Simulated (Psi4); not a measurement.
**BLYP/cc-pVDZ run of BSiN2H5 (SMILES N[SiH]1BN1)**

Aim: the energy change on altering one bond length of BSiN2H5 at BLYP/cc-pVDZ, from 2 runs. 

The calculation is run with Psi4 1.11.

1 further run of the same task is left out (set aside as unsound or not needed). Runs told in other sessions of the task aren't counted.

## 1. Starting point

BSiN2H5 has 9 atoms, charge 0, and is taken as a singlet. SMILES: `N[SiH]1BN1`. Geometry: relaxed at PBE0-D4/def2-TZVP. This is one conformer, not always the lowest.

Bond lengths: N1–Si2 1.702 Å, Si2–B3 1.914 Å, Si2–N4 1.755 Å, B3–N4 1.389 Å, N1–H5 1.006 Å, N1–H6 1.005 Å, Si2–H7 1.482 Å, B3–H8 1.190 Å, N4–H9 1.011 Å. Some angles: N1–Si2–B3 127.2°, N1–Si2–N4 121.8°, B3–Si2–N4 44.2°, Si2–B3–N4 61.8°, Si2–N4–B3 74.0°, N1–Si2–H7 105.5°, B3–Si2–H7 127.1°, N4–Si2–H7 113.4°, Si2–N1–H5 122.6°, Si2–N1–H6 123.2°.

## 2. Energy and forces at BLYP/cc-pVDZ

Contents of bh5n2si.in:

```
memory 2.2 GB

molecule geom {
  0 1
  N     -0.637800     1.588100     0.218200
  Si     0.258900     0.175500     0.530500
  B     -0.233900    -1.625800     0.110200
  N      0.650500    -0.971600    -0.738400
  H     -0.221300     2.503300     0.212900
  H     -1.561800     1.577300    -0.177300
  H      1.441200     0.620900     1.305200
  H     -0.741300    -2.702400     0.114400
  H      1.134000    -1.211600    -1.592900
  symmetry c1
}

set {
  basis cc-pVDZ
  reference rks
  puream true
  e_convergence 1e-09
  d_convergence 1e-08
  scf_type pk
  dft_radial_points 99
  dft_spherical_points 590
}

result, w = gradient('blyp', return_wfn=True)
oeprop(w, 'MAYER_INDICES', 'MULLIKEN_CHARGES', 'WIBERG_LOWDIN_INDICES', title='BLYP')
```

The run is started by

```sh
$ psi4 -i bh5n2si.in -o bh5n2si.out -n 1
```

bh5n2si.out, cut to the lines that bear on the results:

```text
[...]
  Running in c1 symmetry.
[...]
  Nuclear repulsion =  149.962674332369971
[...]
  Multiplicity = 1
[...]
  Nalpha       = 19
  Nbeta        = 19
[...]
    Number of basis functions: 85
[...]
   @RKS iter   1:  -426.14247987011834    2.81127e-01   1.40335e-02 DIIS/ADIIS
[...]
   @RKS iter  13:  -426.81017668995833   -3.80851e-12   3.07713e-09 DIIS
[...]
    Orbital Energies [Eh]
    ---------------------
    Doubly Occupied:
       1A    -65.498782     2A    -14.007423     3A    -13.998045
       4A     -6.528069     5A     -5.062946     6A     -3.484014
       7A     -3.481916     8A     -3.480074     9A     -0.776712
      10A     -0.755694    11A     -0.513069    12A     -0.441984
      13A     -0.428293    14A     -0.370921    15A     -0.329324
      16A     -0.289038    17A     -0.252727    18A     -0.226038
      19A     -0.185270
[...]
  @RKS Final Energy:  -426.81017668995833
   => Energetics <=
    Nuclear Repulsion Energy =            149.9626743323699714
    One-Electron Energy =                -884.1799059746468856
    Two-Electron Energy =                 348.1075694772495694
    DFT Exchange-Correlation Energy =     -40.7005145249309237
    Empirical Dispersion Energy =           0.0000000000000000
    VV10 Nonlocal Energy =                  0.0000000000000000
    Total Energy =                       -426.8101766899583254
[...]
 Multipole Moments:
 ------------------------------------------------------------------------------------
     Multipole            Electronic (a.u.)      Nuclear  (a.u.)        Total (a.u.)
 ------------------------------------------------------------------------------------
 L = 1.  Multiply by 2.5417464519 to convert [e a0] to [Debye]
 Dipole X            :          0.0308839            0.0213621            0.0522461
 Dipole Y            :         -1.8493907            2.4761916            0.6268008
 Dipole Z            :          0.0473154           -0.6704448           -0.6231294
 Magnitude           :                                                    0.8853808
[...]
  -Total Gradient:
     Atom            X                  Y                   Z
    ------   -----------------  -----------------  -----------------
       1        0.004320123171    -0.005628948612    -0.002388341705
       2       -0.002670850367    -0.003248473500    -0.021672209137
       3        0.004610489197     0.007786014171    -0.001718827122
       4       -0.004299011811     0.007168679849     0.010132001597
       5       -0.005597734867    -0.013587234335     0.000973996637
       6        0.013315095422    -0.000509480635     0.005742960384
       7       -0.005661067251    -0.002311990440    -0.003614079172
       8        0.002972287261     0.005755739497    -0.000522657291
       9       -0.006978455181     0.004573625641     0.013072380331
[...]
  Mulliken Charges: (a.u.)
   Center  Symbol    Alpha    Beta     Spin     Total
       1     N     3.57998  3.57998  0.00000 -0.15996
       2    SI     6.91487  6.91487  0.00000  0.17026
       3     B     2.54767  2.54767  0.00000 -0.09533
       4     N     3.49688  3.49688  0.00000  0.00624
       5     H     0.46325  0.46325  0.00000  0.07351
       6     H     0.46350  0.46350  0.00000  0.07300
       7     H     0.54502  0.54502  0.00000 -0.09005
       8     H     0.50372  0.50372  0.00000 -0.00745
       9     H     0.48511  0.48511  0.00000  0.02978
   Total alpha = 19.00000, Total beta = 19.00000, Total charge =  0.00000
[...]
```

Wall time 29 s (1 thread of Intel Xeon Platinum 8488C (Sapphire Rapids), shared host); peak memory 1.5 GiB.

## 3. The distorted shape, same level

Contents of bh5n2si.xyz:

```xyz
9
BH5N2Si
N     -1.086148     2.294396     0.062051
Si     0.258900     0.175500     0.530500
B     -0.233900    -1.625800     0.110200
N      0.650500    -0.971600    -0.738400
H     -0.669648     3.209596     0.056751
H     -2.010148     2.283596    -0.333449
H      1.441200     0.620900     1.305200
H     -0.741300    -2.702400     0.114400
H      1.134000    -1.211600    -1.592900
```

Contents of calc.py:

```python
import psi4

psi4.set_memory('2200 MB')
psi4.set_num_threads(1)
psi4.core.set_output_file('psi4.out', False)

with open('bh5n2si.xyz') as f:
    atoms = ''.join(f.readlines()[2:])
molecule = psi4.geometry('0 1\n' + atoms + 'symmetry c1\nno_reorient\nno_com')

options = {'basis': 'cc-pVDZ', 'puream': True, 'e_convergence': 1e-09, 'd_convergence': 1e-08, 'scf_type': 'pk', 'dft_radial_points': 99, 'dft_spherical_points': 590}
psi4.set_options(options)

result, w = psi4.gradient("blyp", return_wfn=True)
print('gradient / Eh bohr^-1')
print(result.np.round(6))
print(f'energy = {w.energy():.10f} Eh')
```

The run is started by

```sh
$ python calc.py
```

psi4.out, cut to the lines that bear on the results:

```text
[...]
  Running in c1 symmetry.
[...]
  Nuclear repulsion =  134.061429513028173
[...]
  Multiplicity = 1
[...]
  Nalpha       = 19
  Nbeta        = 19
[...]
    Number of basis functions: 85
[...]
   @RKS iter   1:  -425.94275732752180    1.19902e-01   1.47037e-02 DIIS/ADIIS
[...]
   @RKS iter  16:  -426.70860547623448   -7.38964e-13   1.40380e-09 DIIS
[...]
  @RKS Final Energy:  -426.70860547623448
   => Energetics <=
    Nuclear Repulsion Energy =            134.0614295130281732
    One-Electron Energy =                -852.0344263064019970
    Two-Electron Energy =                 331.8016866252914951
    DFT Exchange-Correlation Energy =     -40.5372953081522027
    Empirical Dispersion Energy =           0.0000000000000000
    VV10 Nonlocal Energy =                  0.0000000000000000
    Total Energy =                       -426.7086054762344816
[...]
 Multipole Moments:
 ------------------------------------------------------------------------------------
     Multipole            Electronic (a.u.)      Nuclear  (a.u.)        Total (a.u.)
 ------------------------------------------------------------------------------------
 L = 1.  Multiply by 2.5417464519 to convert [e a0] to [Debye]
 Dipole X            :          3.3684315           -2.7218330            0.6465985
 Dipole Y            :        -11.4888344           10.9370999           -0.5517345
 Dipole Z            :         -5.7954799            5.2790614           -0.5164185
 Magnitude           :                                                    0.9945796
[...]
  -Total Gradient:
     Atom            X                  Y                   Z
    ------   -----------------  -----------------  -----------------
       1       -0.035004200550     0.060023754420    -0.031366506613
       2        0.040848647736    -0.069684926086     0.000178602661
       3        0.008159941063     0.010858136526     0.003085231700
       4       -0.002508869084     0.001873149930     0.005667597925
       5       -0.015474384038    -0.010763372519     0.003879497761
       6        0.012655041038     0.009058490318     0.011184731417
       7       -0.004185189619    -0.008582189134    -0.002013964553
       8        0.003161102716     0.003658220850    -0.002402260635
       9       -0.007657334945     0.003550262297     0.011786978534
[...]
```

Standard output:

```text
gradient / Eh bohr^-1
[[-0.035004  0.060024 -0.031367]
 [ 0.040849 -0.069685  0.000179]
 [ 0.00816   0.010858  0.003085]
 [-0.002509  0.001873  0.005668]
 [-0.015474 -0.010763  0.003879]
 [ 0.012655  0.009058  0.011185]
 [-0.004185 -0.008582 -0.002014]
 [ 0.003161  0.003658 -0.002402]
 [-0.007657  0.00355   0.011787]]
energy = -426.7086054762 Eh
```

Wall time 29 s (1 thread of Intel Xeon Platinum 8488C (Sapphire Rapids), shared host); peak memory 1.4 GiB.

## 4. What came out

Level: BLYP/cc-pVDZ.

| quantity | value |
| --- | --- |
| first shape: total energy | -426.81018 Eh |
| first shape: dipole moment | 2.25 D |
| first shape: HOMO energy | -5.04 eV |
| first shape: LUMO energy | -0.62 eV |
| first shape: HOMO–LUMO gap | 4.42 eV |
| first shape: largest force on an atom | 1.135 eV/Å |
| distorted shape: total energy | -426.70861 Eh |
| distorted shape: dipole moment | 2.53 D |
| distorted shape: HOMO energy | -3.53 eV |
| distorted shape: LUMO energy | -2.24 eV |
| distorted shape: HOMO–LUMO gap | 1.28 eV |
| distorted shape: largest force on an atom | 4.154 eV/Å |
| energy change with the N1–Si2 bond stretched from 1.702 to 2.553 Å | 2.764 eV |

In words: With the N1–Si2 bond stretched from 1.702 to 2.553 Å the energy rises by 2.76 eV (267 kJ/mol). The first shape isn't relaxed at this level, so the change isn't measured from a minimum. The largest force (first shape) is 1.14 eV/Å: the shape isn't a stationary point for this species at this level.
